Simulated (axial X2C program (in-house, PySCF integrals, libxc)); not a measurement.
**CaK: properties at the nuclei**

Aim: properties at the nuclei of CaK, with spin–orbit coupling in the Hamiltonian from the start.

Computed with an in-house X2C program for linear molecules on PySCF integrals. Level: two-component X2C with atomic mean-field terms, Ca dyall-cv3z, K dyall-cv3z.

All values are calculated.

## (1) The job

task.json reads:

```json
{"zs": [20, 19], "q": 0, "bas": ["dyall-cv3z", "dyall-cv3z"], "r0": 3.67, "levels": ["PBE0", "HF", "LDA", "r2SCAN", "BP86"], "nst": 3}
```

Keys: zs atomic numbers; q charge; bas basis sets; r0 starting distance in Å; levels methods (HF also brings MP2); nst determinants followed.

Command:

```
> python soeom.py task.json out
```

Nuclei are Gaussian, cores are contracted, and the Gaunt term is on.

## (2) Expectation values, lowest determinant

R = 4.256 Å. State: Ω = 1/2 (unpaired: ω = 1/2).

Output of the PBE0 run:

```text
two-component X2C + atomic mean field  PBE0
basis functions 203  fitting functions 708  grid points 5811
iter        total energy     max residual
   1      -1282.113787674     1.92e-05
   2      -1282.113787679     2.17e-05
   3      -1282.113787686     1.94e-06
   4      -1282.113787687     1.06e-06
converged
one-electron -1852.08460682  Coulomb 592.55166944  exact exchange -17.07600762  xc functional -52.50236651  nuclear repulsion 47.24796526  atomic mean-field constant -0.25044144
```

The highest occupied spinor is 50% K s, 34% Ca p, 8% Ca s.

```
 level  Eeff magnitude (GV/cm)  Ws magnitude Ca (kHz)  A∥/gI Ca (MHz)  qzz Ca (a.u.)  A∥/gI K (MHz)  qzz K (a.u.)  μ (D)
  PBE0                   0.174                   0.12             120          -0.25            654         -0.07   2.37
    HF                   0.336                  0.265            91.8          -0.29            596         -0.06   0.45
   LDA                   0.103                 0.0733             161          -0.20            758         -0.07   1.56
r2SCAN                   0.233                  0.157             127          -0.27            672         -0.08   2.93
  BP86                   0.122                  0.086             130          -0.21            710         -0.07   1.73
```

Eeff is the effective electric field on the electron dipole moment in this Ω state and Ws the scalar–pseudoscalar constant (defined with the proton number Z and per Ω); A∥ is the parallel hyperfine constant, which follows by multiplying with the nuclear g factor gI = μI/(I μN); qzz is the electric field gradient, eQq0 = 234.96 MHz × Q/barn × qzz; μ is positive if K is the positive end. The operators were transformed with the bare-nucleus X2C matrices.

## (3) Expectation values, a higher determinant

R = 4.256 Å. State: Ω = 3/2 (unpaired: ω = 3/2), 0.86 eV above the lowest in the PBE0 search for states (made at or near this distance, with looser thresholds).

Output of the PBE0 run:

```text
two-component X2C + atomic mean field  PBE0
basis functions 203  fitting functions 708  grid points 5811
iter        total energy     max residual
   1      -1282.082019063     5.80e-06
   2      -1282.082019070     4.55e-06
   3      -1282.082019073     4.06e-06
   4      -1282.082019077     3.22e-06
   5      -1282.082019085     2.19e-06
   6      -1282.082019087     1.41e-06
   7      -1282.082019089     4.55e-07
converged
one-electron -1851.66848585  Coulomb 592.16216360  exact exchange -17.07477285  xc functional -52.49844781  nuclear repulsion 47.24796526  atomic mean-field constant -0.25044144
```

The highest occupied spinor is 48% Ca p, 36% K p, 9% Ca d.

```
 level  Eeff magnitude (GV/cm)  Ws magnitude Ca (kHz)  A∥/gI Ca (MHz)  qzz Ca (a.u.)  A∥/gI K (MHz)  qzz K (a.u.)  μ (D)
  PBE0                  0.0888                 0.0268           -64.8           0.14           33.9          0.01   6.20
    HF                   0.313                 0.0935            -162          -0.15           76.4          0.00   6.94
   LDA                  0.0472                 0.0152           -22.6           0.05           27.6          0.03   4.73
r2SCAN                   0.192                  0.061            -136           0.01           78.4          0.00   6.24
  BP86                  0.0735                  0.023           -43.9           0.06           33.1          0.02   5.31
```

## (4) Expectation values, a higher determinant

R = 4.256 Å. State: Ω = 5/2 (unpaired: 2 × ω = 1/2, ω = 3/2), 1.58 eV above the lowest in the PBE0 search for states (made at or near this distance, with looser thresholds).

Output of the PBE0 run:

```text
two-component X2C + atomic mean field  PBE0
basis functions 203  fitting functions 708  grid points 5811
iter        total energy     max residual
   1      -1282.055596138     1.57e-05
   2      -1282.055596189     1.37e-05
   3      -1282.055596214     1.09e-05
   4      -1282.055596278     3.98e-06
   5      -1282.055596288     1.51e-06
   6      -1282.055596289     5.57e-07
converged
one-electron -1851.69143446  Coulomb 592.23581212  exact exchange -17.08594600  xc functional -52.51155177  nuclear repulsion 47.24796526  atomic mean-field constant -0.25044144
```

The highest occupied spinor is 62% Ca p, 17% K p, 13% Ca d.

```
 level  Eeff magnitude (GV/cm)  Ws magnitude Ca (kHz)  A∥/gI Ca (MHz)  qzz Ca (a.u.)  A∥/gI K (MHz)  qzz K (a.u.)  μ (D)
  PBE0                   0.158                  0.013             315          -0.10            129          0.00   3.73
    HF                   0.197                 0.0155             300          -0.12            107         -0.03   6.79
   LDA                   0.134                 0.0125             337          -0.20            160          0.01   0.77
r2SCAN                   0.166                 0.0135             322          -0.15            132          0.01   2.84
  BP86                   0.131                  0.012             318          -0.21            145          0.01   1.18
```

## (5) Summary of results

```
                                  quantity                                     value
                              lowest state               Ω = 1/2 (unpaired: ω = 1/2)
              Eeff magnitude (GV/cm), PBE0                                     0.174
               Ws magnitude Ca (kHz), PBE0                                      0.12
                      A∥/gI Ca (MHz), PBE0                                       120
                       qzz Ca (a.u.), PBE0                                     -0.25
                              higher state               Ω = 3/2 (unpaired: ω = 3/2)
Eeff magnitude (GV/cm), PBE0, higher state                                    0.0888
 Ws magnitude Ca (kHz), PBE0, higher state                                    0.0268
        A∥/gI Ca (MHz), PBE0, higher state                                     -64.8
         qzz Ca (a.u.), PBE0, higher state                                      0.14
                              higher state  Ω = 5/2 (unpaired: 2 × ω = 1/2, ω = 3/2)
Eeff magnitude (GV/cm), PBE0, higher state                                     0.158
 Ws magnitude Ca (kHz), PBE0, higher state                                     0.013
        A∥/gI Ca (MHz), PBE0, higher state                                       315
         qzz Ca (a.u.), PBE0, higher state                                     -0.10
```

In words: In the first state, the effective field runs from 0.103 to 0.336 GV/cm over the mean-field levels, so the levels don't agree on it. The expectation values come from single determinants. Eeff is the effective electric field on the electron dipole moment in this Ω state and Ws the scalar–pseudoscalar constant (defined with the proton number Z and per Ω); A∥ is the parallel hyperfine constant, which follows by multiplying with the nuclear g factor gI = μI/(I μN); qzz is the electric field gradient, eQq0 = 234.96 MHz × Q/barn × qzz; μ is positive if K is the positive end. The operators were transformed with the bare-nucleus X2C matrices.

Run times: 3 timed runs behind this (inputs of 2 atoms) needed 3.6 to 4 s of wall time each, on one thread of Arm Neoverse V1. The hosts were shared with other jobs.
